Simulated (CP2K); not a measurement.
# C2H7GeSi− (SMILES C=[CH][GeH2][SiH2-]) at GFN0-xTB

What is the energy change on altering one bond length of C2H7GeSi− at GFN0-xTB? 

The results are computed with CP2K 2026.2.

3 further runs of the same task are left out: 2 that didn't finish, 1 set aside as unsound or not needed.

### Step 1. Starting point

The species is C2H7GeSi− (11 atoms), meant as a singlet with charge -1. As SMILES, `C=[CH][GeH2][SiH2-]`. Geometry: a GFN2-xTB relaxation, a rough one for these elements and not checked as a minimum. This is one conformer, not always the lowest.

Bond lengths: C1–C2 1.324 Å, C2–Ge3 2.003 Å, Ge3–Si4 2.336 Å, C1–H5 1.082 Å, C1–H6 1.089 Å, C2–H7 1.091 Å, Ge3–H8 1.578 Å, Ge3–H9 1.585 Å, Si4–H10 1.506 Å, Si4–H11 1.504 Å. Some angles: C1–C2–Ge3 126.0°, C2–Ge3–Si4 144.2°, C1–C2–H7 117.2°, Ge3–C2–H7 115.9°, C2–C1–H5 120.8°, C2–C1–H6 124.1°, C2–Ge3–H8 98.2°, C2–Ge3–H9 97.0°, Si4–Ge3–H8 106.0°, Si4–Ge3–H9 107.0°.

### Step 2. The energy at GFN0-xTB

File calc.inp:

```
&GLOBAL
    PROJECT_NAME calc
    RUN_TYPE ENERGY
    PRINT_LEVEL MEDIUM
&END GLOBAL

&FORCE_EVAL
    METHOD QS
    &DFT
        CHARGE -1
        MULTIPLICITY 1
        &QS
            METHOD XTB
            EPS_DEFAULT 1.0E-10
            &XTB
                GFN_TYPE 0
                CHECK_ATOMIC_CHARGES F
            &END XTB
        &END QS
        &POISSON
            PERIODIC NONE
            POISSON_SOLVER ANALYTIC
        &END POISSON
        &SCF
            SCF_GUESS ATOMIC
            EPS_SCF 1.0E-06
            MAX_SCF 150
            ADDED_MOS 4
            &DIAGONALIZATION
                ALGORITHM STANDARD
            &END DIAGONALIZATION
            &MIXING
                METHOD DIRECT_P_MIXING
                ALPHA 0.4
            &END MIXING
            &SMEAR ON
                METHOD FERMI_DIRAC
                ELECTRONIC_TEMPERATURE [K] 300
            &END SMEAR
        &END SCF
        &PRINT
            &MOMENTS
                PERIODIC F
                REFERENCE COM
                MAX_MOMENT 1
            &END MOMENTS
            &MO ON
                ENERGIES T
                OCCUPATION_NUMBERS T
                NDIGITS 6
                &EACH
                    QS_SCF 0
                &END EACH
                ADD_LAST NUMERIC
            &END MO
            &HIRSHFELD OFF
            &END HIRSHFELD
        &END PRINT
    &END DFT
    ! atoms, cell and kinds
    &SUBSYS
        ! vacuum box
        &CELL
            ABC [angstrom] 15 14.7 14.1
            PERIODIC NONE
        &END CELL
        &COORD
            C     -1.517870     1.590240     0.256480
            C     -0.319850     1.157900     0.616500
            Ge     0.385040    -0.699510     0.363110
            Si     1.520220    -2.110610    -1.111640
            H     -2.283560     0.896440    -0.064680
            H     -1.821110     2.636110     0.277080
            H      0.414250     1.909230     0.911080
            H     -0.901410    -1.491850     0.819550
            H      1.100150    -0.827690     1.771290
            H      2.683490    -1.224560    -1.470190
            H      0.740660    -1.835700    -2.368570
        &END COORD
        &TOPOLOGY
            &CENTER_COORDINATES
            &END CENTER_COORDINATES
        &END TOPOLOGY
    &END SUBSYS
&END FORCE_EVAL
```

Launch:

```bash
$ OMP_NUM_THREADS=1 cp2k.psmp -i calc.inp > calc.out 2>&1
```

The log of the run:

```text
CP2K| version string:                                       CP2K version 2026.2
[...]
 GLOBAL| Method name                                                        CP2K
[...]
 GLOBAL| Run type                                                         ENERGY
[...]
                             - Atoms:                                         11
[...]
                             - Spherical basis functions:                     40
[...]
 Number of electrons:                                                         24
[...]
  Fermi energy:                                                -0.30955380661973
[...]
 TB_DIPOLE| Moment [Debye]         -1.31404170       0.60184116       1.18401956
 TB_DIPOLE| Derivative [a.u.]       0.00000000       0.00000000       0.00000000
[...]
 ENERGY| Total FORCE_EVAL ( QS ) energy [hartree]            -13.354464772604205
[...]
```

Wall time 0.97 s (1 thread of Intel Xeon 6975P-C (Granite Rapids), shared host); peak memory 0.18 GiB.

### Step 3. The distorted shape at the same level

File run.inp:

```
&GLOBAL
  PROJECT_NAME run
  RUN_TYPE ENERGY
  PRINT_LEVEL MEDIUM
&END GLOBAL
&FORCE_EVAL
  METHOD Quickstep
  &DFT
    CHARGE -1
    MULTIPLICITY 1
    ! Quickstep
    &QS
      METHOD XTB
      EPS_DEFAULT 1.0E-10
      &XTB
        GFN_TYPE 0
        CHECK_ATOMIC_CHARGES F
      &END XTB
    &END QS
    &POISSON
      PERIODIC NONE
      POISSON_SOLVER ANALYTIC
    &END POISSON
    &SCF
      SCF_GUESS ATOMIC
      EPS_SCF 1.0E-06
      MAX_SCF 150
      ADDED_MOS 4
      &DIAGONALIZATION
        ALGORITHM STANDARD
      &END DIAGONALIZATION
      &MIXING
        METHOD DIRECT_P_MIXING
        ALPHA 0.4
      &END MIXING
      &SMEAR ON
        METHOD FERMI_DIRAC
        ELECTRONIC_TEMPERATURE [K] 300
      &END SMEAR
    &END SCF
    ! extra output
    &PRINT
      &MOMENTS
        PERIODIC F
        REFERENCE COM
        MAX_MOMENT 1
      &END MOMENTS
      &MO ON
        ENERGIES T
        OCCUPATION_NUMBERS T
        NDIGITS 6
        &EACH
          QS_SCF 0
        &END EACH
        ADD_LAST NUMERIC
      &END MO
      &HIRSHFELD OFF
      &END HIRSHFELD
    &END PRINT
  &END DFT
  ! structure
  &SUBSYS
    ! box in angstrom
    &CELL
      ABC [angstrom] 15.1 14.7 14.1
      PERIODIC NONE
    &END CELL
    &COORD
      C     -1.364755     1.728979     0.320702
      C     -0.166735     1.296639     0.680722
      Ge     0.538155    -0.560771     0.427332
      Si     1.673335    -1.971871    -1.047418
      H     -2.283560     0.896440    -0.064680
      H     -1.667995     2.774849     0.341302
      H      0.567365     2.047969     0.975302
      H     -0.748295    -1.353111     0.883772
      H      1.253265    -0.688951     1.835512
      H      2.836605    -1.085821    -1.405968
      H      0.893775    -1.696961    -2.304348
    &END COORD
    &TOPOLOGY
      &CENTER_COORDINATES
      &END CENTER_COORDINATES
    &END TOPOLOGY
  &END SUBSYS
&END FORCE_EVAL
```

Launch:

```bash
$ OMP_NUM_THREADS=1 cp2k.psmp -i run.inp -o run.out
```

The log of the run:

```text
CP2K| version string:                                       CP2K version 2026.2
[...]
 GLOBAL| Method name                                                        CP2K
[...]
 GLOBAL| Run type                                                         ENERGY
[...]
                             - Atoms:                                         11
[...]
                             - Spherical basis functions:                     40
[...]
 Number of electrons:                                                         24
[...]
  Fermi energy:                                                -0.30959129436622
[...]
 TB_DIPOLE| Moment [Debye]         -1.01325697       0.89943127       1.30461512
 TB_DIPOLE| Derivative [a.u.]       0.00000000       0.00000000       0.00000000
[...]
 ENERGY| Total FORCE_EVAL ( QS ) energy [hartree]            -13.339359575690990
[...]
```

Wall time 0.95 s (1 thread of Intel Xeon 6975P-C (Granite Rapids), shared host); peak memory 0.19 GiB.

### Step 4. Results

At GFN0-xTB:

```
                                                         quantity          value
                                        first shape: total energy   -13.35446 Eh
                                         first shape: HOMO energy       -9.22 eV
                                         first shape: LUMO energy       -7.63 eV
                                       first shape: HOMO–LUMO gap        1.60 eV
                                   first shape: dispersion energy  -13.28 kJ/mol
                                    distorted shape: total energy   -13.33936 Eh
                                     distorted shape: HOMO energy       -9.22 eV
                                     distorted shape: LUMO energy       -7.63 eV
                                   distorted shape: HOMO–LUMO gap        1.60 eV
                               distorted shape: dispersion energy  -13.29 kJ/mol
energy change with the C1–H5 bond stretched from 1.082 to 1.298 Å       0.411 eV
```

What this shows: With the C1–H5 bond stretched from 1.082 to 1.298 Å the energy rises by 0.41 eV (39.7 kJ/mol). The first shape isn't relaxed at this level, so the change isn't measured from a minimum.
